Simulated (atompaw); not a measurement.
# A PAW (atompaw) potential for thulium, from input to tests

Task: generate the file, and judge it by its logarithmic derivatives, its ghosts and its cutoff.

The numbers are computed with atompaw 4.2.0.5 (LDA (PW92), scalar-relativistic, spin-unpolarised reference atom).

**1. The atom and the settings**

Typed settings, in words:

```
element                 : thulium (Tm, Z = 69)
type                    : PAW
frozen core             : [Kr] 4d10
valence charge          : 23
reference configuration : 4f13 5s2 5p6 5d0 6s2 6p0
partial waves           : 5s (bound); 6s (bound); 5p (bound); 6p (bound, empty); 5d (bound, empty); 5d channel at 0.25 Ry; 4f (bound); 4f channel at 1.65 Ry
local potential         : troulliermartins scheme with l = 4 at 0 Ry, radius 2.85 bohr
core correction         : smooth core density matched at 2.15 bohr
augmentation charge     : sinc compensation charge, radius 2.70 bohr; PAW radius 2.90 bohr; waves and projectors: bloechl
```

The outer shells as boxes (Hund's rule for the drawing; the calculation is spin-unpolarised):

```
[Kr] core
4d [↑↓][↑↓][↑↓][↑↓][↑↓]
4f [↑↓][↑↓][↑↓][↑↓][↑↓][↑↓][↑ ]
5s [↑↓]
5p [↑↓][↑↓][↑↓]
5d [  ][  ][  ][  ][  ]
6s [↑↓]
6p [  ][  ][  ]
```

**2. Generating the potential**

Input file Tm.input:

```
Tm 69
LDA-PW scalarrelativistic loggrid 2001 logderivrange -6 5 276
6 6 5 4 0 0
6 1 0
5 2 0
4 3 13
0 0 0
c
c
c
c
v
v
c
c
c
v
v
c
c
v
v
3
2.90 2.70 2.85 2.15
n
n
y
0.25
n
y
1.65
n
bloechl sinc
4 0 troulliermartins
PWSCFOUT
UPFDX 0.0125d0 UPFXMIN -7.d0 UPFZMESH 69.d0
END
```

Started as:

```console
$ atompaw < Tm.input > Tm.log
```

Output in the file Tm (summary file):

```text
 Completed calculations for Tm (AE)

 Exchange-correlation type: LDA, Perdew-Wang correlation

 Radial integration grid is logarithmic 
 r0 =   9.8597753E-05 h =   6.8032450E-03   n =      2001 rmax =   8.0000000E+01

 Scalar relativistic calculation

 AEatom converged in  77 iterations
   nz     =  69.00
   delta  =       2.190177773624E-14

 All Electron Orbital energies:         
  n  l      occupancy      energy
  1  0      2.0000000E+00 -4.3539944E+03
  2  0      2.0000000E+00 -7.3466780E+02
  3  0      2.0000000E+00 -1.6507220E+02
  4  0      2.0000000E+00 -3.2472935E+01
  5  0      2.0000000E+00 -3.9357613E+00
  6  0      2.0000000E+00 -2.9639953E-01
  2  1      6.0000000E+00 -6.4890705E+02
  3  1      6.0000000E+00 -1.3910685E+02
  4  1      6.0000000E+00 -2.3936648E+01
  5  1      6.0000000E+00 -1.9887529E+00
  6  1      0.0000000E+00 -8.5959201E-02
  3  2      1.0000000E+01 -1.0699533E+02
  4  2      1.0000000E+01 -1.2602090E+01
  5  2      0.0000000E+00 -7.0031194E-02
  4  3      1.3000000E+01 -2.4406347E-01

 Total energy
   Total                    :   -27118.05337761679766

 ---
 Completed calculations for Tm (SC)

 Exchange-correlation type: LDA, Perdew-Wang correlation

 Radial integration grid is logarithmic 
 r0 =   9.8597753E-05 h =   6.8032450E-03   n =      2001 rmax =   8.0000000E+01

 Scalar relativistic calculation

 SCatom converged in   4 iterations
   nz     =  69.00
   delta  =       1.092018807770E-15

 Valence Electron Orbital energies:         
  n  l      occupancy      energy
   5  0      2.0000000E+00 -3.9357613E+00
   6  0      2.0000000E+00 -2.9639954E-01
   5  1      6.0000000E+00 -1.9887529E+00
   6  1      0.0000000E+00 -8.5959202E-02
   5  2      0.0000000E+00 -7.0031196E-02
   4  3      1.3000000E+01 -2.4406347E-01

 Total energy
   Total                    :   -27118.05337757862071
   Valence                  :     -929.82926553350035

 PAW parameters: 
       lmax =            3
         rc =    2.9119230499867497     
        irc =         1514
   rc_shape =    2.7019544430803659     
    rc_vloc =    2.8530918666870617     
    rc_core =    2.1585983729914830     
   Vloc: Norm-conserving Troullier-Martins with l= 4;e=   0.0000E+00
   Projector type: Bloechl + Gram-Schmidt ortho.
   Sinc^2 compensation charge shape zeroed at   2.7020E+00

 Number of basis functions     8
 No.   n  nodes  l      Energy         Cp coeff         Occ
  1    5    4    0   -0.3935761E+01  0.1240092E+01  0.2000000E+01
  2    6    5    0   -0.2963995E+00 -0.9208503E+00  0.2000000E+01
  3    5    3    1   -0.1988753E+01  0.1701140E+01  0.6000000E+01
  4    6    4    1   -0.8595920E-01  0.1648910E+01  0.0000000E+00
  5    5    2    2   -0.7003120E-01  0.6689933E+00  0.0000000E+00
  6  999    3    2    0.2500000E+00  0.1638716E+02  0.0000000E+00
  7    4    0    3   -0.2440635E+00  0.1140731E+02  0.1300000E+02
  8  999    1    3    0.1650000E+01  0.1882120E+02  0.0000000E+00

 Eigenvalues of overlap operator (in the basis of projectors):
    1        2.66303954E-02
    2        6.12670912E-01
    3        1.35584068E+00
    4        2.32997077E+00
    5        2.46552853E+00
    6        3.45994832E+00
    7        1.37010412E+01
    8        2.00542205E+02

 Orbital leakage outside PAW augmentation regions
   orb  is_core?  %out_of_sphere
   1 0    T           0.00
   2 0    T          -0.00
   3 0    T           0.00
   4 0    T           0.00
   5 0    F           0.20
   6 0    F          75.21
   2 1    T           0.00
   3 1    T           0.00
   4 1    T           0.00
   5 1    F           1.71
   6 1    F          94.17
   3 2    T           0.00
   4 2    T           0.00
   5 2    F          55.27
   4 3    F           0.79

 Summary of PAW energies
   Total valence energy     :   -929.82926325966332
   Smooth energy            :      8.56492226260800
   One center               :   -938.39418552227130
   Smooth kinetic           :     24.99170886278601
   Vloc energy              :     -8.41251260065727
   Smooth exch-corr         :     -9.83419956629517
   One-center xc            :   -543.54600029912751
```

Run time: 53 s. Hardware: 1 thread of Intel Xeon Platinum 8488C, shared host.

All-electron and pseudo partial waves u(r) = r·R(r), from the program's wave files:

| r (bohr) | 6p AE | 6p PS | 5d AE | 5d PS |
| --- | --- | --- | --- | --- |
| 0.112 | -0.0375 | -0.0050 | 0.1232 | 0.0005 |
| 0.223 | -0.0297 | -0.0194 | 0.0172 | 0.0039 |
| 0.335 | 0.0760 | -0.0418 | -0.1467 | 0.0129 |
| 0.446 | 0.0961 | -0.0694 | -0.1927 | 0.0293 |
| 0.558 | 0.0444 | -0.0996 | -0.1415 | 0.0544 |
| 0.669 | -0.0296 | -0.1287 | -0.0459 | 0.0880 |
| 0.781 | -0.0966 | -0.1539 | 0.0609 | 0.1297 |
| 0.892 | -0.1439 | -0.1723 | 0.1598 | 0.1770 |
| 1.004 | -0.1702 | -0.1821 | 0.2460 | 0.2284 |
| 1.115 | -0.1775 | -0.1823 | 0.3164 | 0.2802 |
| 1.227 | -0.1697 | -0.1727 | 0.3731 | 0.3307 |
| 1.338 | -0.1508 | -0.1543 | 0.4169 | 0.3766 |
| 1.450 | -0.1236 | -0.1282 | 0.4505 | 0.4170 |
| 1.562 | -0.0911 | -0.0962 | 0.4755 | 0.4504 |
| 1.673 | -0.0557 | -0.0606 | 0.4933 | 0.4761 |
| 1.785 | -0.0184 | -0.0224 | 0.5056 | 0.4950 |
| 1.896 | 0.0192 | 0.0162 | 0.5133 | 0.5074 |
| 2.008 | 0.0567 | 0.0547 | 0.5174 | 0.5146 |
| 2.119 | 0.0928 | 0.0916 | 0.5186 | 0.5175 |
| 2.231 | 0.1279 | 0.1273 | 0.5176 | 0.5173 |
| 2.342 | 0.1610 | 0.1607 | 0.5148 | 0.5148 |
| 2.454 | 0.1925 | 0.1924 | 0.5107 | 0.5107 |
| 2.565 | 0.2219 | 0.2218 | 0.5055 | 0.5054 |
| 2.677 | 0.2494 | 0.2494 | 0.4994 | 0.4994 |
| 2.788 | 0.2748 | 0.2748 | 0.4927 | 0.4927 |
| 2.900 | 0.2984 | 0.2984 | 0.4854 | 0.4854 |

**3. Logarithmic derivatives**

Taken from the files of the generation run. The phase is arctan(r·u′/u) with u = r·R, unwrapped, with energies in Ry. A pole is an energy at which the radial function vanishes at the test radius. The pseudo phase is shifted by a multiple of π to meet the all-electron one at the reference energy. Levels narrower than the energy grid can be missing from the poles. The last column is the largest difference on the grid between −1 and +1 Ry.

```tsv
channel	radius (bohr)	reference (Ry)	poles AE	poles PS	window around the reference with phases within 0.05 rad (Ry)	largest difference near zero (rad)
s	2.91	-0.30	-3.90, 2.14	-3.90, 2.05	below 3.5	0.005
p	2.91	-0.09	-1.88, 3.53	-1.88, 3.48	the whole range	0.002
d	2.91	-0.07	0.72	0.72, 1.54	below 1.2	0.010
f	2.91	-0.24	-0.21, 3.58	-0.21, 3.82	below 4.3	0.004
```

Phases (rad) along the scan:

| E (Ry) | d AE | d PS | f AE | f PS |
| --- | --- | --- | --- | --- |
| -6.00 | 1.429 | 1.428 | 1.438 | 1.439 |
| -5.52 | 1.423 | 1.422 | 1.433 | 1.434 |
| -5.04 | 1.416 | 1.415 | 1.428 | 1.429 |
| -4.56 | 1.408 | 1.406 | 1.422 | 1.422 |
| -4.08 | 1.398 | 1.396 | 1.414 | 1.415 |
| -3.60 | 1.386 | 1.385 | 1.406 | 1.407 |
| -3.12 | 1.372 | 1.370 | 1.396 | 1.397 |
| -2.64 | 1.353 | 1.351 | 1.385 | 1.386 |
| -2.16 | 1.327 | 1.325 | 1.370 | 1.372 |
| -1.68 | 1.289 | 1.287 | 1.351 | 1.353 |
| -1.20 | 1.223 | 1.221 | 1.326 | 1.328 |
| -0.72 | 1.073 | 1.072 | 1.284 | 1.287 |
| -0.24 | 0.382 | 0.382 | -1.301 | -1.300 |
| 0.24 | -1.252 | -1.252 | -1.922 | -1.918 |
| 0.72 | -1.570 | -1.572 | -2.062 | -2.057 |
| 1.20 | -1.700 | -1.751 | -2.391 | -2.387 |
| 1.68 | -1.815 | -4.804 | -3.400 | -3.400 |
| 2.16 | -1.994 | -4.922 | -4.248 | -4.242 |
| 2.64 | -2.473 | -5.028 | -4.518 | -4.506 |
| 3.12 | -3.727 | -5.186 | -4.639 | -4.621 |
| 3.60 | -4.312 | -5.503 | -4.715 | -4.689 |
| 4.08 | -4.498 | -6.214 | -4.777 | -4.737 |
| 4.56 | -4.588 | -6.997 | -4.842 | -4.777 |

**4. Plane-wave convergence, by spherical Bessel functions**

This step uses the generator's waves and projectors in a separate script. Basis: spherical Bessel functions vanishing at 20 bohr, q² up to the cutoff; potential fixed at the reference.

All-electron valence levels (Ry): 5s -3.9358, 6s -0.2964, 5p -1.9888, 6p -0.0860, 5d -0.0700, 4f -0.2441. The lowest levels of each channel (Ry) by cutoff; the last column sums, over occupied levels, occupation times the distance from the level at 400 Ry. A positive value at high cutoff is not a bound level.

| cutoff (Ry) | s #1 | s #2 | p #1 | p #2 | d #1 | f #1 | Σ f·Δε (mRy) |
| --- | --- | --- | --- | --- | --- | --- | --- |
| 8 | -3.9074 | -0.2880 | -1.8854 | -0.0731 | -0.0579 | -0.0928 | 2660.4 |
| 10 | -3.9290 | -0.2938 | -1.9462 | -0.0790 | -0.0652 | -0.1640 | 1314.6 |
| 15 | -3.9355 | -0.2962 | -1.9872 | -0.0853 | -0.0695 | -0.2272 | 229.5 |
| 18 | -3.9355 | -0.2963 | -1.9885 | -0.0858 | -0.0700 | -0.2350 | 119.9 |
| 25 | -3.9357 | -0.2964 | -1.9887 | -0.0859 | -0.0700 | -0.2425 | 20.1 |
| 30 | -3.9358 | -0.2964 | -1.9887 | -0.0859 | -0.0700 | -0.2437 | 5.0 |
| 35 | -3.9358 | -0.2964 | -1.9888 | -0.0859 | -0.0700 | -0.2440 | 0.8 |
| 40 | -3.9358 | -0.2964 | -1.9888 | -0.0859 | -0.0700 | -0.2440 | 0.1 |
| 45 | -3.9358 | -0.2964 | -1.9888 | -0.0859 | -0.0700 | -0.2441 | 0.0 |
| 400 | -3.9358 | -0.2964 | -1.9888 | -0.0859 | -0.0700 | -0.2441 | 0.0 |

The sum stays within 10 mRy from 30 Ry and within 1 mRy from 35 Ry. The sum leaves out empty levels, which can need more. Ghost test: no level below the all-electron spectrum of its channel (s, p, d, f tested).

**5. Outcome**

```
                                                quantity                                              value
               cutoffs for 10 and 1 mRy, occupied levels                                    30 Ry and 35 Ry
                                            bound ghosts                                         none found
largest phase difference near zero energy, channels read                                          0.010 rad
         lowest eigenvalue of the overlap (Bessel basis)                                          0.009 (d)
        share of valence orbitals outside the PAW sphere  5s 0 %, 6s 75 %, 5p 2 %, 6p 94 %, 5d 55 %, 4f 1 %
                                                UPF file                                            written
```

The overlap operator is nearly singular (0.009). It counts as soft on the atom at that tolerance, with 30 Ry needed at the looser tolerance. The slowest occupied level is 4f: taken alone it needs 30 Ry to come within 1 mRy, against 18 Ry for 5p. No bound ghost shows below the valence levels. Near zero energy the phases of the channels with partial waves agree within 0.010 rad. The pseudo curves have a pole with no partner nearby in the atom's: d at 1.54 Ry. At positive energy that is a spurious or a displaced resonance. All of this concerns the isolated atom, not yet a solid.
